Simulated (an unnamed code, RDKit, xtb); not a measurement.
# C4H8O3Si: which of the isomers drawn lies lowest?, part 2 of 2

Which of a sample of isomers of C4H8O3Si is the most stable in the gas at 298.15 K, and what are its properties? The sample is small against all isomers, and the most stable one of this formula need not be in it.

xtb, the unnamed code and PySCF; isolated molecules. Earlier steps stand in the parts before.

### Step 6. The relaxed candidates

| label | spin | r2SCAN-D4/def2-SVP (kcal/mol) | PBE0-D3(BJ)/def2-SVP, relaxed (kcal/mol) | time |
| --- | --- | --- | --- | --- |
| c839b | singlet | 0.0 | 0.0 | 20 s |
| c566c | singlet | 11.4 | 12.3 | 12 s |
| c251b | singlet | 21.6 | 24.2 | 39 s |

c839b: Bond lengths: C1–C2 1.494 Å, C3–C4 1.546 Å, C2–O5 1.212 Å, C2–O6 1.332 Å, C4–O7 1.441 Å, C3–Si8 1.867 Å, O6–Si8 1.726 Å, O7–Si8 1.680 Å, C1–H9 1.095 Å, C1–H10 1.100 Å, C1–H11 1.100 Å, Si8–H12 1.481 Å, C3–H13 1.099 Å, C3–H14 1.099 Å, C4–H15 1.103 Å, C4–H16 1.103 Å. Some angles: C1–C2–O5 125.5°, C1–C2–O6 114.4°, O5–C2–O6 120.1°, C3–C4–O7 101.9°, C4–C3–Si8 83.2°, C2–O6–Si8 110.9°, C4–O7–Si8 93.4°, C3–Si8–O6 116.4°, C3–Si8–O7 81.5°, O6–Si8–O7 107.8°.

c566c: Bond lengths: C1–C2 1.503 Å, C2–C3 1.562 Å, C2–C4 1.562 Å, C1–O5 1.206 Å, C1–O6 1.336 Å, C3–Si8 1.898 Å, C4–Si8 1.899 Å, O7–Si8 1.668 Å, O6–H9 0.971 Å, C2–H10 1.100 Å, C3–H11 1.102 Å, C3–H12 1.099 Å, Si8–H13 1.480 Å, O7–H14 0.961 Å, C4–H15 1.099 Å, C4–H16 1.102 Å. Some angles: C1–C2–C3 109.4°, C1–C2–C4 109.3°, C3–C2–C4 100.2°, C2–C1–O5 123.7°, C2–C1–O6 113.6°, O5–C1–O6 122.6°, C2–C3–Si8 87.9°, C2–C4–Si8 87.9°, C3–Si8–C4 78.3°, C3–Si8–O7 118.6°.

c251b: Bond lengths: C1–C2 1.338 Å, C3–O5 1.397 Å, C3–O6 1.396 Å, C4–O6 1.396 Å, C4–O7 1.395 Å, C2–Si8 1.853 Å, O5–Si8 1.676 Å, O7–Si8 1.674 Å, C1–H9 1.095 Å, C1–H10 1.096 Å, C2–H11 1.098 Å, Si8–H12 1.485 Å, C3–H13 1.100 Å, C3–H14 1.110 Å, C4–H15 1.110 Å, C4–H16 1.101 Å. Some angles: C1–C2–Si8 121.7°, C3–O5–Si8 117.8°, O5–C3–O6 112.1°, C3–O6–C4 113.5°, O6–C4–O7 112.7°, C4–O7–Si8 120.9°, C2–Si8–O5 109.1°, C2–Si8–O7 113.6°, O5–Si8–O7 104.5°, C1–C2–H11 118.9°.

### Step 7. Harmonic analysis of the finalists

The lowest few in one piece go on as finalists. In this search the thermal terms come from GFN2-xTB at its own nearest minimum. The first, c839b:

Input file start.xyz:

```xyz
16
c839b
C      0.087049     2.762444     1.192676
C      0.563878     2.067083    -0.040727
C      0.752652    -0.822345    -2.132396
C      1.713615    -1.897046    -1.574012
O      0.249382     2.351802    -1.176580
O      1.400364     1.055872     0.187324
O      2.716958    -1.089507    -0.926917
Si     1.936807     0.352539    -1.294654
H     -0.606943     3.567013     0.926680
H     -0.403396     2.036524     1.857680
H      0.950349     3.167933     1.740799
H      2.795137     1.351480    -1.971605
H      0.703929    -0.771145    -3.229044
H     -0.269189    -0.850275    -1.730065
H      2.179247    -2.518301    -2.356832
H      1.236559    -2.568249    -0.840277
```

Command:

```bash
$ xtb start.xyz --gfn 2 --ohess tight
```

The log of the run, cut to the lines that bear on the results:

```text
* xtb version 6.7.1
[...]
          :  # basis functions                  46          :
[...]
          :  # electrons                        46          :
[...]
          :  Hamiltonian                  GFN2-xTB          :
[...]
          :  net charge                          0          :
          :  unpaired electrons                  0          :
[...]
   *** convergence criteria satisfied after 13 iterations ***
[...]
   *** GEOMETRY OPTIMIZATION CONVERGED AFTER 35 ITERATIONS ***
[...]
   *** convergence criteria satisfied after 3 iterations ***
[...]
         ::                     SUMMARY                     ::
         :::::::::::::::::::::::::::::::::::::::::::::::::::::
         :: total energy             -26.651897168498 Eh    ::
         :: gradient norm              0.000365097242 Eh/a0 ::
         :: HOMO-LUMO gap              4.224841956552 eV    ::
         ::.................................................::
         :: SCC energy               -26.907145784648 Eh    ::
         :: -> isotropic ES            0.088200899327 Eh    ::
         :: -> anisotropic ES         -0.000741730023 Eh    ::
         :: -> anisotropic XC         -0.004305784308 Eh    ::
         :: -> dispersion             -0.010058046466 Eh    ::
         :: repulsion energy           0.255248616150 Eh    ::
         :: add. restraining           0.000000000000 Eh    ::
         :: total charge               0.000000000000 e     ::
         :::::::::::::::::::::::::::::::::::::::::::::::::::::
[...]
        23        2.0000           -0.4073342             -11.0841 (HOMO)
        24                         -0.2520741              -6.8593 (LUMO)
[...]
molecular dipole:
                 x           y           z       tot (Debye)
 q only:       -0.330      -0.090       0.203
   full:       -0.450      -0.389       0.405       1.828
molecular quadrupole (traceless):
[...]
          | TOTAL ENERGY              -26.651897168498 Eh   |
          | TOTAL ENTHALPY            -26.523348706103 Eh   |
          | TOTAL FREE ENERGY         -26.569452043588 Eh   |
          | GRADIENT NORM               0.000365099917 Eh/α |
[...]
```

### Step 8. Zero-point energy and free-energy terms

As xtb prints them, at 298.15 K, with its own treatment of low modes:

| label | SMILES | spin | lowest mode (cm⁻¹) | zero-point (kcal/mol) | G − E (kcal/mol) |
| --- | --- | --- | --- | --- | --- |
| c839b | [CH3][C]([O])[O][SiH]1[CH2][CH2][O]1 ‡ | singlet | 27 | 74.0 | 51.7 |
| c566c | O=C(O)[C@H]1C[Si@H](O)C1 | singlet | 40 | 73.7 | 52.3 |
| c251b | C=C[SiH]1OCOCO1 | singlet | 30 | 74.0 | 52.6 |

‡ marks the bonded skeleton alone, with all bonds drawn single: no Lewis structure was assigned that passes a check against the bond lengths.

### Step 9. Energies at the top level

Each finalist gets a single point at CCSD(T)/def2-SVP + MP2/def2-TZVPP - MP2/def2-SVP.

c839b, CCSD(T)/def2-SVP:

Input file input.yaml:

```yaml
crystal:
  periodic: [false, false, false]
  atoms:
    - {symbol: C, position_ang: [0.087049, 2.762444, 1.192676]}
    - {symbol: C, position_ang: [0.563878, 2.067083, -0.040727]}
    - {symbol: C, position_ang: [0.752652, -0.822345, -2.132396]}
    - {symbol: C, position_ang: [1.713615, -1.897046, -1.574012]}
    - {symbol: O, position_ang: [0.249382, 2.351802, -1.176580]}
    - {symbol: O, position_ang: [1.400364, 1.055872, 0.187324]}
    - {symbol: O, position_ang: [2.716958, -1.089507, -0.926917]}
    - {symbol: Si, position_ang: [1.936807, 0.352539, -1.294654]}
    - {symbol: H, position_ang: [-0.606943, 3.567013, 0.926680]}
    - {symbol: H, position_ang: [-0.403396, 2.036524, 1.857680]}
    - {symbol: H, position_ang: [0.950349, 3.167933, 1.740799]}
    - {symbol: H, position_ang: [2.795137, 1.351480, -1.971605]}
    - {symbol: H, position_ang: [0.703929, -0.771145, -3.229044]}
    - {symbol: H, position_ang: [-0.269189, -0.850275, -1.730065]}
    - {symbol: H, position_ang: [2.179247, -2.518301, -2.356832]}
    - {symbol: H, position_ang: [1.236559, -2.568249, -0.840277]}
basis:
  gaussian: {orbitals: def2-SVP}
correlation: {method: ccsd_t, frozen_orbitals: {H: 0, Si: 5, O: 1, C: 1}}
```

Command:

```bash
$ dft run input.yaml --threads 4 --pin off --max-ram 7830MiB --events-out events.jsonl --progress --plain --runs-dir runs
```

The log of the run, cut to the lines that bear on the results:

```text
Warning: RAYON_NUM_THREADS=4 ignored (pool sized by the plan → 4); use --threads N
Functional definition: HF
  name "HF"
[...]
1551 factors; integrals over basis functions are off by at most 1.4e-3 eV
[...]
mean field -18213.87937686 eV, -669.3477212886 hartree, gradient 1.8e-6 eV, S^2 0.000000; 0 other end points of the search recorded, 0 dependent functions left out
12 core orbitals not correlated: weight in the atoms' cores, before any rotation towards them, 1.000 or more for the frozen orbitals, at most 0.000 for the correlated occupied ones
reference -18213.87937686 eV, -669.3477212886 hartree; 23, 23 occupied and 121, 121 virtual orbitals, 1551 factors
second order -32.05467689 eV of doubles, -0.00000000 eV of singles
cycle   1  -32.53479299 eV  change   -4.8e-1 eV  update   1.4e-1
[...]
cycle   9  -33.62193188 eV  change   -2.1e-5 eV  update   2.7e-5
perturbative correction -1.03764317 eV, -0.0381326833 hartree
Total energy: -18248.53895191 eV, -670.6214371788 hartree
```

Wall time 14 s (4 threads of AMD EPYC 9R45 (Zen 5), shared host); peak memory 1.6 GiB.

### Step 10. c839b at MP2/def2-TZVPP

Input file input.yaml:

```yaml
crystal:
  periodic: [false, false, false]
  atoms:
    - symbol: C
      position_ang: [0.087049, 2.762444, 1.192676]
    - symbol: C
      position_ang: [0.563878, 2.067083, -0.040727]
    - symbol: C
      position_ang: [0.752652, -0.822345, -2.132396]
    - symbol: C
      position_ang: [1.713615, -1.897046, -1.574012]
    - symbol: O
      position_ang: [0.249382, 2.351802, -1.176580]
    - symbol: O
      position_ang: [1.400364, 1.055872, 0.187324]
    - symbol: O
      position_ang: [2.716958, -1.089507, -0.926917]
    - symbol: Si
      position_ang: [1.936807, 0.352539, -1.294654]
    - symbol: H
      position_ang: [-0.606943, 3.567013, 0.926680]
    - symbol: H
      position_ang: [-0.403396, 2.036524, 1.857680]
    - symbol: H
      position_ang: [0.950349, 3.167933, 1.740799]
    - symbol: H
      position_ang: [2.795137, 1.351480, -1.971605]
    - symbol: H
      position_ang: [0.703929, -0.771145, -3.229044]
    - symbol: H
      position_ang: [-0.269189, -0.850275, -1.730065]
    - symbol: H
      position_ang: [2.179247, -2.518301, -2.356832]
    - symbol: H
      position_ang: [1.236559, -2.568249, -0.840277]
basis:
  gaussian: {orbitals: def2-TZVPP}
correlation: {method: mp2, frozen_orbitals: {H: 0, Si: 5, O: 1, C: 1}}
```

Command:

```bash
$ dft run input.yaml --threads 4 --pin off --max-ram 7830MiB --events-out events.jsonl --progress --plain --runs-dir runs
```

The log of the run:

```text
Warning: RAYON_NUM_THREADS=4 ignored (pool sized by the plan → 4); use --threads N
Functional definition: HF
  name "HF"
  exchange = exact_x
  correlation = 0
2235 factors; integrals over basis functions are off by at most 1.2e-3 eV
mean field evaluation 1: about -18221.7971 eV, gradient 5.7e1 eV
mean field evaluation 2: about -18222.3011 eV, gradient 5.8e1 eV
mean field evaluation 4: about -18229.0781 eV, gradient 6.0e0 eV
mean field evaluation 8: about -18229.2072 eV, gradient 6.2e-1 eV
mean field evaluation 16: about -18229.2090 eV, gradient 2.2e-6 eV
mean field -18229.20900105 eV, -669.9110745868 hartree, gradient 2.2e-6 eV, S^2 0.000000; 0 other end points of the search recorded, 0 dependent functions left out
12 core orbitals not correlated: weight in the atoms' cores, before any rotation towards them, 1.000 or more for the frozen orbitals, at most 0.000 for the correlated occupied ones
reference -18229.20900105 eV, -669.9110745868 hartree; 23, 23 occupied and 336, 336 virtual orbitals, 2235 factors
second order -40.08907897 eV of doubles, -0.00000000 eV of singles
Total energy: -18269.29808001 eV, -671.3843210655 hartree
```

Wall time 4.2 s (4 threads of AMD EPYC 9R45 (Zen 5), shared host); peak memory 1.4 GiB.

### Step 11. c566c at CCSD(T)/def2-SVP

Input file input.yaml:

```yaml
crystal:
  periodic: [false, false, false]
  atoms:
    - {symbol: C, position_ang: [-0.421080, 0.110952, -2.279282]}
    - {symbol: C, position_ang: [0.571859, -0.984084, -2.009395]}
    - {symbol: C, position_ang: [1.510624, -0.555170, -0.836800]}
    - {symbol: C, position_ang: [-0.160467, -2.195545, -1.348449]}
    - {symbol: O, position_ang: [-1.140139, 0.586042, -1.435272]}
    - {symbol: O, position_ang: [-0.438731, 0.516601, -3.552038]}
    - {symbol: O, position_ang: [1.031917, -2.534839, 1.459059]}
    - {symbol: Si, position_ang: [0.357396, -1.498416, 0.339816]}
    - {symbol: H, position_ang: [-1.109393, 1.216072, -3.606880]}
    - {symbol: H, position_ang: [1.098325, -1.229453, -2.943055]}
    - {symbol: H, position_ang: [2.480618, -1.070557, -0.930162]}
    - {symbol: H, position_ang: [1.701487, 0.522439, -0.738182]}
    - {symbol: H, position_ang: [-0.635272, -0.733323, 1.127848]}
    - {symbol: H, position_ang: [1.716503, -3.134159, 1.150091]}
    - {symbol: H, position_ang: [-1.212837, -2.338298, -1.630533]}
    - {symbol: H, position_ang: [0.385985, -3.126604, -1.571450]}
basis:
  gaussian: {orbitals: def2-SVP}
correlation: {method: ccsd_t, frozen_orbitals: {H: 0, Si: 5, O: 1, C: 1}}
```

Command:

```bash
$ dft run input.yaml --threads 4 --pin off --max-ram 7830MiB --events-out events.jsonl --progress --plain --runs-dir runs
```

The log of the run, cut to the lines that bear on the results:

```text
Warning: RAYON_NUM_THREADS=4 ignored (pool sized by the plan → 4); use --threads N
Functional definition: HF
  name "HF"
[...]
1554 factors; integrals over basis functions are off by at most 1.3e-3 eV
[...]
mean field -18213.09694863 eV, -669.3189675815 hartree, gradient 6.9e-6 eV, S^2 0.000000; 0 other end points of the search recorded, 0 dependent functions left out
12 core orbitals not correlated: weight in the atoms' cores, before any rotation towards them, 1.000 or more for the frozen orbitals, at most 0.000 for the correlated occupied ones
reference -18213.09694863 eV, -669.3189675815 hartree; 23, 23 occupied and 121, 121 virtual orbitals, 1554 factors
second order -32.33213616 eV of doubles, -0.00000000 eV of singles
cycle   1  -32.76840707 eV  change   -4.4e-1 eV  update   1.4e-1
[...]
cycle   9  -33.80471533 eV  change   -1.1e-5 eV  update   2.9e-5
perturbative correction -1.05734203 eV, -0.0388566029 hartree
Total energy: -18247.95900599 eV, -670.6001245592 hartree
```

Run time: 14 s. Hardware: 4 threads of AMD EPYC 9R45 (Zen 5), shared host; peak memory 1.6 GiB.

For c251b the log finds that unrestricted Hartree-Fock orbitals lie lower, a sign to watch the closed-shell reference there.

### Step 12. Putting it together

Energies in kcal/mol from c839b; G adds the thermal terms to the CCSD(T)/def2-SVP + MP2/def2-TZVPP - MP2/def2-SVP energy. The columns left of the relaxed level are at the tight-binding geometries.

| label | SMILES | spin | GFN2-xTB | HF/STO-3G | r2SCAN-D4/def2-SVP | PBE0-D3(BJ)/def2-SVP | HF/def2-SVP | MP2/def2-SVP | CCSD(T)/def2-SVP + MP2/def2-TZVPP - MP2/def2-SVP | G | share at equilibrium | T1 |
| --- | --- | --- | --- | --- | --- | --- | --- | --- | --- | --- | --- | --- |
| c839b | [CH3][C]([O])[O][SiH]1[CH2][CH2][O]1 ‡ | singlet | 0.0 | 0.0 | 0.0 | 0.0 | 0.0 | 0.0 | 0.0 | 0.0 | 100.0 % | 0.014 |
| c566c | O=C(O)[C@H]1C[Si@H](O)C1 | singlet | 27.6 | 28.0 | 11.4 | 12.3 | 18.0 | 11.6 | 14.7 | 15.2 | < 0.1 % | 0.013 |
| c251b | C=C[SiH]1OCOCO1 | singlet | 14.5 | 12.5 | 21.6 | 24.2 | 16.2 | 25.2 | 20.2 | 21.0 | < 0.1 % | 0.012 |

‡ marks the bonded skeleton alone, with all bonds drawn single: no Lewis structure was assigned that passes a check against the bond lengths.

Bond lengths: C1–C2 1.494 Å, C3–C4 1.546 Å, C2–O5 1.212 Å, C2–O6 1.332 Å, C4–O7 1.441 Å, C3–Si8 1.867 Å, O6–Si8 1.726 Å, O7–Si8 1.680 Å, C1–H9 1.095 Å, C1–H10 1.100 Å, C1–H11 1.100 Å, Si8–H12 1.481 Å, C3–H13 1.099 Å, C3–H14 1.099 Å, C4–H15 1.103 Å, C4–H16 1.103 Å. Some angles: C1–C2–O5 125.5°, C1–C2–O6 114.4°, O5–C2–O6 120.1°, C3–C4–O7 101.9°, C4–C3–Si8 83.2°, C2–O6–Si8 110.9°, C4–O7–Si8 93.4°, C3–Si8–O6 116.4°, C3–Si8–O7 81.5°, O6–Si8–O7 107.8°.

```xyz
16

C     0.0870    2.7624    1.1927
C     0.5639    2.0671   -0.0407
C     0.7527   -0.8223   -2.1324
C     1.7136   -1.8970   -1.5740
O     0.2494    2.3518   -1.1766
O     1.4004    1.0559    0.1873
O     2.7170   -1.0895   -0.9269
Si    1.9368    0.3525   -1.2947
H    -0.6069    3.5670    0.9267
H    -0.4034    2.0365    1.8577
H     0.9503    3.1679    1.7408
H     2.7951    1.3515   -1.9716
H     0.7039   -0.7711   -3.2290
H    -0.2692   -0.8503   -1.7301
H     2.1792   -2.5183   -2.3568
H     1.2366   -2.5682   -0.8403
```

‡ marks the bonded skeleton alone, with all bonds drawn single: no Lewis structure was assigned that passes a check against the bond lengths.

### Step 13. What came out

What follows sums up all 2 parts.

| quantity | value |
| --- | --- |
| lowest structure found | [CH3][C]([O])[O][SiH]1[CH2][CH2][O]1 ‡, singlet |
| next finalist | O=C(O)[C@H]1C[Si@H](O)C1, singlet, 15.2 kcal/mol higher in G |
| share at equilibrium, among the finalists | 100.0 % |
| funnel | 48 starts, 43 minima at GFN2-xTB, 12 screening runs, 3 relaxed, 3 ranked |

What this shows: `[CH3][C]([O])[O][SiH]1[CH2][CH2][O]1` ‡ comes out lowest. The margin of 15.2 kcal/mol over the next finalist is beyond the usual error of the last level; it says nothing of structures that weren't ranked. GFN2-xTB, HF/STO-3G, r2SCAN-D4/def2-SVP, PBE0-D3(BJ)/def2-SVP, HF/def2-SVP and MP2/def2-SVP already put its bonding pattern lowest among the structures in one piece. 4 minima inside the window were never screened. The search is not exhaustive (a finite list of starts, one conformer a finalist), so a lower isomer can't be ruled out. Only 14 drawn patterns were tried, so whole families of isomers are missing, and the result ranks this sample alone.

‡ marks the bonded skeleton alone, with all bonds drawn single: no Lewis structure was assigned that passes a check against the bond lengths.
